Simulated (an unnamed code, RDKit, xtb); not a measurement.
# C3H8O2Si: which of the isomers drawn lies lowest?, part 2 of 2

Which of a sample of isomers of C3H8O2Si is the most stable in the gas at 298.15 K, and what are its properties? The sample is small against all isomers, and the most stable one of this formula need not be in it.

xtb, the unnamed code and PySCF; isolated molecules. The steps go on from the part before.

**9. Energies at the top level**

Single points at CCSD(T)/def2-SVP + MP2/def2-TZVPP - MP2/def2-SVP on the refined geometries decide the order.

c038b, CCSD(T)/def2-SVP:

input.yaml reads:

```yaml
crystal:
  periodic: [false, false, false]
  atoms:
    - symbol: C
      position_ang: [-2.946016, -0.907529, -2.300311]
    - symbol: C
      position_ang: [-2.246618, -0.735863, -1.168978]
    - symbol: C
      position_ang: [-2.611544, -1.406496, 0.122730]
    - symbol: O
      position_ang: [-0.769266, 1.351041, -2.572548]
    - symbol: O
      position_ang: [-0.845408, 1.259114, 0.201361]
    - symbol: Si
      position_ang: [-0.755513, 0.387626, -1.215919]
    - symbol: H
      position_ang: [-2.657079, -0.412563, -3.233282]
    - symbol: H
      position_ang: [-3.831480, -1.554609, -2.341618]
    - symbol: H
      position_ang: [-3.517460, -2.024319, 0.023499]
    - symbol: H
      position_ang: [-1.792660, -2.055631, 0.476860]
    - symbol: H
      position_ang: [-2.775460, -0.659062, 0.915346]
    - symbol: H
      position_ang: [0.548553, -0.326328, -1.299096]
    - symbol: H
      position_ang: [-1.575542, 1.858952, -2.708343]
    - symbol: H
      position_ang: [-0.082307, 1.801903, 0.419713]
basis:
  gaussian:
    orbitals: def2-SVP
correlation:
  method: ccsd_t
  frozen_orbitals: {H: 0, O: 1, C: 1, Si: 5}
```

Command:

```console
$ dft run input.yaml --threads 2 --pin off --max-ram 4350MiB --events-out events.jsonl --progress --plain --runs-dir runs
```

The log of the run (excerpt; [...] marks lines left out):

```text
Warning: RAYON_NUM_THREADS=2 ignored (pool sized by the plan → 2); use --threads N
Functional definition: HF
  name "HF"
[...]
1278 factors; integrals over basis functions are off by at most 1.5e-3 eV
[...]
mean field -15148.72932434 eV, -556.7055344918 hartree, gradient 1.1e-6 eV, S^2 0.000000; 0 other end points of the search recorded, 0 dependent functions left out
10 core orbitals not correlated: weight in the atoms' cores, before any rotation towards them, 1.000 or more for the frozen orbitals, at most 0.000 for the correlated occupied ones
reference -15148.72932434 eV, -556.7055344918 hartree; 18, 18 occupied and 100, 100 virtual orbitals, 1278 factors
second order -23.92779528 eV of doubles, -0.00000000 eV of singles
cycle   1  -24.65753831 eV  change   -7.3e-1 eV  update   1.1e-1
[...]
cycle   8  -25.41565564 eV  change    3.3e-5 eV  update   3.6e-5
perturbative correction -0.72095060 eV, -0.0264944459 hartree
Total energy: -15174.86593058 eV, -557.6660370551 hartree
```

It took 20 s on 2 threads of Intel Xeon at 2.70GHz, shared host; peak memory 0.86 GiB.

**10. c038b at MP2/def2-TZVPP**

input.yaml reads:

```yaml
crystal:
  periodic: [false, false, false]
  atoms:
    - {symbol: C, position_ang: [-2.946016, -0.907529, -2.300311]}
    - {symbol: C, position_ang: [-2.246618, -0.735863, -1.168978]}
    - {symbol: C, position_ang: [-2.611544, -1.406496, 0.122730]}
    - {symbol: O, position_ang: [-0.769266, 1.351041, -2.572548]}
    - {symbol: O, position_ang: [-0.845408, 1.259114, 0.201361]}
    - {symbol: Si, position_ang: [-0.755513, 0.387626, -1.215919]}
    - {symbol: H, position_ang: [-2.657079, -0.412563, -3.233282]}
    - {symbol: H, position_ang: [-3.831480, -1.554609, -2.341618]}
    - {symbol: H, position_ang: [-3.517460, -2.024319, 0.023499]}
    - {symbol: H, position_ang: [-1.792660, -2.055631, 0.476860]}
    - {symbol: H, position_ang: [-2.775460, -0.659062, 0.915346]}
    - {symbol: H, position_ang: [0.548553, -0.326328, -1.299096]}
    - {symbol: H, position_ang: [-1.575542, 1.858952, -2.708343]}
    - {symbol: H, position_ang: [-0.082307, 1.801903, 0.419713]}
basis:
  gaussian:
    orbitals: def2-TZVPP
correlation:
  method: mp2
  frozen_orbitals: {H: 0, O: 1, C: 1, Si: 5}
```

Command:

```console
$ dft run input.yaml --threads 2 --pin off --max-ram 4350MiB --events-out events.jsonl --progress --plain --runs-dir runs
```

The log of the run:

```text
Warning: RAYON_NUM_THREADS=2 ignored (pool sized by the plan → 2); use --threads N
[... 2 set-up lines as earlier in the session ...]
  exchange = exact_x
  correlation = 0
1836 factors; integrals over basis functions are off by at most 1.2e-3 eV
mean field evaluation 1: about -15154.0839 eV, gradient 5.4e1 eV
mean field evaluation 2: about -15154.4007 eV, gradient 5.4e1 eV
mean field evaluation 4: about -15160.4744 eV, gradient 4.8e0 eV
mean field evaluation 8: about -15160.5628 eV, gradient 2.5e-1 eV
mean field -15160.56306796 eV, -557.1404165486 hartree, gradient 2.7e-6 eV, S^2 0.000000; 0 other end points of the search recorded, 0 dependent functions left out
10 core orbitals not correlated: weight in the atoms' cores, before any rotation towards them, 1.000 or more for the frozen orbitals, at most 0.000 for the correlated occupied ones
reference -15160.56306796 eV, -557.1404165486 hartree; 18, 18 occupied and 281, 281 virtual orbitals, 1836 factors
second order -29.99205835 eV of doubles, -0.00000000 eV of singles
Total energy: -15190.55512630 eV, -558.2426043635 hartree
```

It took 13 s on 2 threads of Intel Xeon at 2.70GHz, shared host; peak memory 0.94 GiB.

**11. c333a at CCSD(T)/def2-SVP**

input.yaml reads:

```yaml
crystal:
  periodic: [false, false, false]
  atoms:
    - {symbol: C, position_ang: [-2.633319, 1.891650, 0.076548]}
    - {symbol: C, position_ang: [-1.336163, 1.623692, 0.224241]}
    - {symbol: C, position_ang: [1.619743, 0.332102, -2.326090]}
    - {symbol: O, position_ang: [-0.576243, 1.093640, -0.758672]}
    - {symbol: O, position_ang: [1.023077, -0.889205, 0.281159]}
    - {symbol: Si, position_ang: [0.994511, 0.523238, -0.589428]}
    - {symbol: H, position_ang: [-3.193125, 2.333581, 0.901132]}
    - {symbol: H, position_ang: [-3.148094, 1.679981, -0.863131]}
    - {symbol: H, position_ang: [-0.816299, 1.835438, 1.169842]}
    - {symbol: H, position_ang: [1.770674, 1.480023, 0.241753]}
    - {symbol: H, position_ang: [0.969182, -0.343178, -2.903770]}
    - {symbol: H, position_ang: [1.630483, 1.305648, -2.839622]}
    - {symbol: H, position_ang: [2.640896, -0.077867, -2.334667]}
    - {symbol: H, position_ang: [0.563031, -1.645100, -0.095739]}
basis:
  gaussian:
    orbitals: def2-SVP
magnetization:
  spin_polarized: false
correlation:
  method: ccsd_t
  frozen_orbitals: {H: 0, O: 1, C: 1, Si: 5}
```

Command:

```console
$ dft run input.yaml --threads 2 --pin off --max-ram 4350MiB --events-out events.jsonl --progress --plain --runs-dir runs
```

The log of the run (excerpt; [...] marks lines left out):

```text
Warning: RAYON_NUM_THREADS=2 ignored (pool sized by the plan → 2); use --threads N
[... 2 set-up lines as earlier in the session ...]
[...]
1277 factors; integrals over basis functions are off by at most 1.3e-3 eV
[...]
mean field -15148.56035270 eV, -556.6993248987 hartree, gradient 1.4e-6 eV, S^2 0.000000; 0 other end points of the search recorded, 0 dependent functions left out
10 core orbitals not correlated: weight in the atoms' cores, before any rotation towards them, 1.000 or more for the frozen orbitals, at most 0.000 for the correlated occupied ones
reference -15148.56035270 eV, -556.6993248987 hartree; 18, 18 occupied and 100, 100 virtual orbitals, 1277 factors
second order -23.77896870 eV of doubles, -0.00000000 eV of singles
cycle   1  -24.54393128 eV  change   -7.6e-1 eV  update   1.1e-1
[...]
cycle   9  -25.32127771 eV  change   -5.2e-6 eV  update   1.9e-5
perturbative correction -0.71377463 eV, -0.0262307337 hartree
Total energy: -15174.59540504 eV, -557.6560954250 hartree
```

It took 23 s on 2 threads of Intel Xeon at 2.70GHz, shared host; peak memory 0.85 GiB.

**12. Free energies and the winner**

Energies in kcal/mol from c038b; G adds the thermal terms to the CCSD(T)/def2-SVP + MP2/def2-TZVPP - MP2/def2-SVP energy. The columns left of the relaxed level are at the tight-binding geometries.

| label | SMILES | spin | GFN2-xTB | HF/STO-3G | r2SCAN-D4/def2-SVP | PBE0-D3(BJ)/def2-SVP | HF/def2-SVP | MP2/def2-SVP | CCSD(T)/def2-SVP + MP2/def2-TZVPP - MP2/def2-SVP | G | share at equilibrium | T1 |
| --- | --- | --- | --- | --- | --- | --- | --- | --- | --- | --- | --- | --- |
| c038b | C=C(C)[SiH](O)O | singlet | 0.0 | 0.0 | 0.0 | 0.0 | 0.0 | 0.0 | 0.0 | 0.0 | 100.0 % | 0.011 |
| c333a | C=CO[Si@H](C)O | singlet | -0.5 | -8.3 | 4.3 | 4.5 | 3.9 | 7.3 | 7.6 | 6.6 | < 0.1 % | 0.012 |
| c688a | CCC(=O)O[SiH3] | singlet | -7.0 | -20.9 | 13.2 | 12.7 | 12.7 | 15.2 | 27.8 | 26.2 | < 0.1 % | 0.014 |

Lowest found: c038b, `C=C(C)[SiH](O)O`, a singlet. Bond lengths: C1–C2 1.341 Å, C2–C3 1.500 Å, C2–Si6 1.868 Å, O4–Si6 1.664 Å, O5–Si6 1.666 Å, C1–H7 1.095 Å, C1–H8 1.097 Å, C3–H9 1.101 Å, C3–H10 1.103 Å, C3–H11 1.102 Å, Si6–H12 1.489 Å, O4–H13 0.963 Å, O5–H14 0.962 Å. Some angles: C1–C2–C3 122.8°, C1–C2–Si6 118.2°, C3–C2–Si6 119.0°, C2–Si6–O4 111.2°, C2–Si6–O5 104.5°, O4–Si6–O5 113.0°, C2–C1–H7 121.6°, C2–C1–H8 121.9°, C2–C3–H9 111.9°, C2–C3–H10 111.0°.

```xyz
14

C    -2.9460   -0.9075   -2.3003
C    -2.2466   -0.7359   -1.1690
C    -2.6115   -1.4065    0.1227
O    -0.7693    1.3510   -2.5725
O    -0.8454    1.2591    0.2014
Si   -0.7555    0.3876   -1.2159
H    -2.6571   -0.4126   -3.2333
H    -3.8315   -1.5546   -2.3416
H    -3.5175   -2.0243    0.0235
H    -1.7927   -2.0556    0.4769
H    -2.7755   -0.6591    0.9153
H     0.5486   -0.3263   -1.2991
H    -1.5755    1.8590   -2.7083
H    -0.0823    1.8019    0.4197
```

**13. Outcome**

What follows sums up all 2 parts.

| quantity | value |
| --- | --- |
| lowest structure found | C=C(C)[SiH](O)O, singlet |
| next finalist | C=CO[Si@H](C)O, singlet, 6.6 kcal/mol higher in G |
| share at equilibrium, among the finalists | 100.0 % |
| funnel | 39 starts, 38 minima at GFN2-xTB, 13 screening runs, 4 relaxed, 3 ranked |

The search ends on `C=C(C)[SiH](O)O`. The margin of 6.6 kcal/mol over the next finalist is beyond the usual error of the last level; it says nothing of structures that weren't ranked. r2SCAN-D4/def2-SVP, PBE0-D3(BJ)/def2-SVP, HF/def2-SVP and MP2/def2-SVP already put its bonding pattern lowest among the structures in one piece; GFN2-xTB favours the singlet C/C=C\O[SiH2]O (c611b, not a finalist); HF/STO-3G favours the singlet CCC(=O)O[SiH3]. 3 minima inside the window were never screened. The search is not exhaustive (a finite list of starts, one conformer a finalist), so a lower isomer can't be ruled out. Only 14 drawn patterns were tried, so whole families of isomers are missing, and the result ranks this sample alone.
